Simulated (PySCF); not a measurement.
# GeHSClF2 (SMILES [F][Ge]([F])([SH])[Cl]) at 3 levels

Aim: a comparison of 3 runs (HF/pc-0, HF/pc-1, HF/aug-pc-1) of GeHSClF2. The job is set up through a Python script.

Program for the calculation: PySCF 2.14.0.

## 1. Starting point

The species is GeHSClF2 (6 atoms), meant as a singlet with charge 0. As SMILES, `[F][Ge]([F])([SH])[Cl]`. The shape is that of a PBE0-D4/def2-TZVP optimisation. This is one conformer, not always the lowest.

Bond lengths: F1–Ge2 1.711 Å, Ge2–F3 1.714 Å, Ge2–S4 2.174 Å, Ge2–Cl5 2.112 Å, S4–H6 1.345 Å. Angles: F1–Ge2–F3 105.3°, F1–Ge2–S4 107.5°, F1–Ge2–Cl5 109.2°, F3–Ge2–S4 112.8°, F3–Ge2–Cl5 106.2°, S4–Ge2–Cl5 115.4°, Ge2–S4–H6 91.8°.

## 2. The polarisability at HF/pc-0 (run 1)

input.py

```python
# [F][Ge]([F])([SH])[Cl]
import numpy
from pyscf import gto
from pyscf.prop.polarizability import rhf

mol = gto.M(
    atom='''
F        1.195200      -1.026500       1.349900
Ge       0.311400      -0.342500       0.054400
F       -0.328600      -1.676100      -0.811000
S       -1.234100       0.922900       0.913700
Cl       1.647500       0.628700      -1.261100
H       -1.549400       1.429400      -0.292000
''',
    verbose=3,
    max_memory=1860,
    spin=0,
    basis='pc-0',
)

mf = mol.RHF()
mf.conv_tol = 1e-10
mf.kernel()
if not mf.converged:
    mf = mf.newton().run(mf.mo_coeff, mf.mo_occ)

e_final = mf.e_tot
print('E = %.10f Eh' % e_final)
pol = rhf.Polarizability(mf)
alpha = pol.polarizability()
print('isotropic polarizability %.4f bohr^3' % (numpy.trace(alpha) / 3))
alpha_w = pol.polarizability_with_freq(freq=0.0774)
beta = pol.hyper_polarizability()
```

Started as:

```
$ OMP_NUM_THREADS=1 python input.py
```

Output:

```text
converged SCF energy = -3129.2632915822
E = -3129.2632915822 Eh
isotropic polarizability 35.4665 bohr^3
```

Wall time 63 s (1 thread of Arm Neoverse V1, shared host); peak memory 0.14 GiB.

## 3. The polarisability at HF/pc-1 (run 2)

job.py

```python
# [F][Ge]([F])([SH])[Cl]
import numpy
from pyscf import gto
from pyscf.prop.polarizability import rhf

mol = gto.M(
    atom='''
F      1.195200    -1.026500     1.349900
Ge     0.311400    -0.342500     0.054400
F     -0.328600    -1.676100    -0.811000
S     -1.234100     0.922900     0.913700
Cl     1.647500     0.628700    -1.261100
H     -1.549400     1.429400    -0.292000
''',
    spin=0,
    basis='pc-1',
    charge=0,
    verbose=3,
    max_memory=1860,
)

mf = mol.RHF()
mf.conv_tol = 1e-10
mf.kernel()
if not mf.converged:
    mf = mf.newton().run(mf.mo_coeff, mf.mo_occ)

e_tot = mf.e_tot
print('E = %.10f Eh' % e_tot)
pol = rhf.Polarizability(mf)
alpha = pol.polarizability()
print('isotropic polarizability %.4f bohr^3' % (numpy.trace(alpha) / 3))
alpha_w = pol.polarizability_with_freq(freq=0.0774)
beta = pol.hyper_polarizability()
```

Started as:

```
$ OMP_NUM_THREADS=1 python job.py
```

Output:

```text
converged SCF energy = -3131.79580621582
E = -3131.7958062158 Eh
isotropic polarizability 44.8078 bohr^3
```

It took 92 s on 1 thread of Arm Neoverse V1, shared host; peak memory 0.2 GiB.

## 4. The polarisability at HF/aug-pc-1 (run 3)

calc.py

```python
import numpy
from pyscf import gto, scf
from pyscf.prop.polarizability import rhf

system = gto.Mole()
system.atom = '''
F      2.258601    -1.939804     2.550941
Ge     0.588461    -0.647231     0.102801
F     -0.620964    -3.167370    -1.532568
S     -2.332111     1.744028     1.726643
Cl     3.113324     1.188071    -2.383134
H     -2.927942     2.701175    -0.551800
'''
system.verbose = 4
system.spin = 0
system.max_memory = 1860
system.unit = 'bohr'
system.basis = 'aug-pc-1'
system.charge = 0
system.build()

mf = scf.RHF(system)
mf.conv_tol = 1e-10
mf.kernel()
if not mf.converged:
    mf = mf.newton().run(mf.mo_coeff, mf.mo_occ)

e_final = mf.e_tot
print('E(%s) = %.9f' % ('HF', e_final))
pol = rhf.Polarizability(mf)
alpha = pol.polarizability()
print('isotropic polarizability %.4f bohr^3' % (numpy.trace(alpha) / 3))
alpha_w = pol.polarizability_with_freq(freq=0.0774)
beta = pol.hyper_polarizability()
```

Started as:

```
$ OMP_NUM_THREADS=1 python calc.py
```

Output:

```text
PySCF version 2.14.0

[INPUT] num. atoms = 6
[INPUT] num. electrons = 84
[INPUT] charge = 0
[INPUT] spin (= nelec alpha-beta = 2S) = 0
[INPUT] symmetry False subgroup None
[INPUT] Mole.unit = bohr
[INPUT] Symbol           X                Y                Z      unit          X                Y                Z       unit  Magmom
[INPUT]  1 F      1.195200177761  -1.026500070451   1.349899843601 AA    2.258601000000  -1.939804000000   2.550941000000 Bohr   0.0
[INPUT]  2 Ge     0.311400150715  -0.342499895401   0.054399946460 AA    0.588461000000  -0.647231000000   0.102801000000 Bohr   0.0
[INPUT]  3 F     -0.328599997602  -1.676100022552  -0.811000059785 AA   -0.620964000000  -3.167370000000  -1.532568000000 Bohr   0.0
[INPUT]  4 S     -1.234099994536   0.922899872806   0.913700126995 AA   -2.332111000000   1.744028000000   1.726643000000 Bohr   0.0
[INPUT]  5 Cl     1.647500111010   0.628700098155  -1.261100203369 AA    3.113324000000   1.188071000000  -2.383134000000 Bohr   0.0
[INPUT]  6 H     -1.549400181296   1.429400252707  -0.291999984986 AA   -2.927942000000   2.701175000000  -0.551800000000 Bohr   0.0

nuclear repulsion = 612.433227113767
number of shells = 17
number of NR pGTOs = 261
number of NR cGTOs = 145
basis = aug-pc-1
ecp = {}

******** <class 'pyscf.scf.hf.RHF'> ********
method = RHF
initial guess = minao
damping factor = 0
level_shift factor = 0
DIIS = <class 'pyscf.scf.diis.CDIIS'>
diis_start_cycle = 1
diis_space = 8
diis_damp = 0
SCF conv_tol = 1e-10
SCF conv_tol_grad = None
SCF max_cycles = 50
direct_scf = True
direct_scf_tol = 1e-13
Set gradient conv threshold to 1e-05
Initial guess from minao.
init E= -3131.4055423789
  HOMO = -0.329289753277465  LUMO = -0.0225200065369404  gap/eV = 8.34763
cycle= 1 E= -3131.71347044538  delta_E= -0.308  |g|= 0.697  |ddm|= 2.51
  HOMO = -0.46480966208733  LUMO = 0.00521541747867005  gap/eV = 12.79003
cycle= 2 E= -3131.79277398112  delta_E= -0.0793  |g|= 0.436  |ddm|= 0.967
  HOMO = -0.437702719569168  LUMO = 0.0205868259053088  gap/eV = 12.47069
cycle= 3 E= -3131.82712663659  delta_E= -0.0344  |g|= 0.0519  |ddm|= 0.329
  HOMO = -0.430318825564932  LUMO = 0.0239886638476796  gap/eV = 12.36234
cycle= 4 E= -3131.82803569218  delta_E= -0.000909  |g|= 0.0171  |ddm|= 0.0744
  HOMO = -0.430125440728018  LUMO = 0.0241634032890192  gap/eV = 12.36183
cycle= 5 E= -3131.82817387102  delta_E= -0.000138  |g|= 0.00408  |ddm|= 0.0311
  HOMO = -0.430706102121619  LUMO = 0.0241104314591922  gap/eV = 12.37619
cycle= 6 E= -3131.82818504945  delta_E= -1.12e-05  |g|= 0.00117  |ddm|= 0.00951
  HOMO = -0.430544955409198  LUMO = 0.0241478681689387  gap/eV = 12.37282
cycle= 7 E= -3131.82818614007  delta_E= -1.09e-06  |g|= 0.000279  |ddm|= 0.00318
  HOMO = -0.430574555402534  LUMO = 0.0241423999906423  gap/eV = 12.37348
cycle= 8 E= -3131.82818619885  delta_E= -5.88e-08  |g|= 6.56e-05  |ddm|= 0.000869
  HOMO = -0.430563209831912  LUMO = 0.0241459630754348  gap/eV = 12.37327
cycle= 9 E= -3131.82818620209  delta_E= -3.24e-09  |g|= 2.33e-05  |ddm|= 0.000176
  HOMO = -0.430561732207003  LUMO = 0.0241459452010377  gap/eV = 12.37323
cycle= 10 E= -3131.82818620253  delta_E= -4.41e-10  |g|= 1.12e-05  |ddm|= 6.47e-05
  HOMO = -0.430561812764064  LUMO = 0.0241458820031721  gap/eV = 12.37323
cycle= 11 E= -3131.82818620263  delta_E= -9.55e-11  |g|= 4.41e-06  |ddm|= 2.86e-05
  HOMO = -0.430561517592473  LUMO = 0.0241459715868637  gap/eV = 12.37322
Extra cycle  E= -3131.82818620264  delta_E= -1e-11  |g|= 2.68e-06  |ddm|= 1.03e-05
converged SCF energy = -3131.82818620264
E(HF) = -3131.828186203
Isotropic polarizability 57.0895243067
Polarizability anisotropy 7.55378951087
isotropic polarizability 57.0895 bohr^3
```

Run time: 7.8 min. Hardware: 1 thread of Arm Neoverse V1, shared host; peak memory 0.56 GiB.

## 5. The series

```tsv
run	level	energy (Eh)	dipole moment (D)	HOMO energy (eV)	LUMO energy (eV)	wall time
1	HF/pc-0	-3129.263292	3.07	-12.32	1.14	63 s
2	HF/pc-1	-3131.795806	2.91	-11.85	2.13	92 s
3	HF/aug-pc-1	-3131.828186	2.67	-11.72	0.66	7.8 min
```

## 6. What came out

```
                                   quantity           value
                        run 3: total energy  -3131.82819 Eh
                       run 3: dipole moment          2.67 D
                         run 3: HOMO energy       -11.72 eV
                         run 3: LUMO energy         0.66 eV
                       run 3: HOMO–LUMO gap        12.37 eV
          run 3: mean static polarisability      57.1 bohr³
run 3: mean polarisability at ω = 0.0774 Eh      58.6 bohr³
```

In words: The dipole moment (its size) runs from 2.67 D (HF/aug-pc-1) to 3.07 D (HF/pc-0). The HOMO–LUMO gap runs from 12.37 eV (HF/aug-pc-1) to 13.99 eV (HF/pc-1). All runs together took 10 min, the longest 7.8 min.
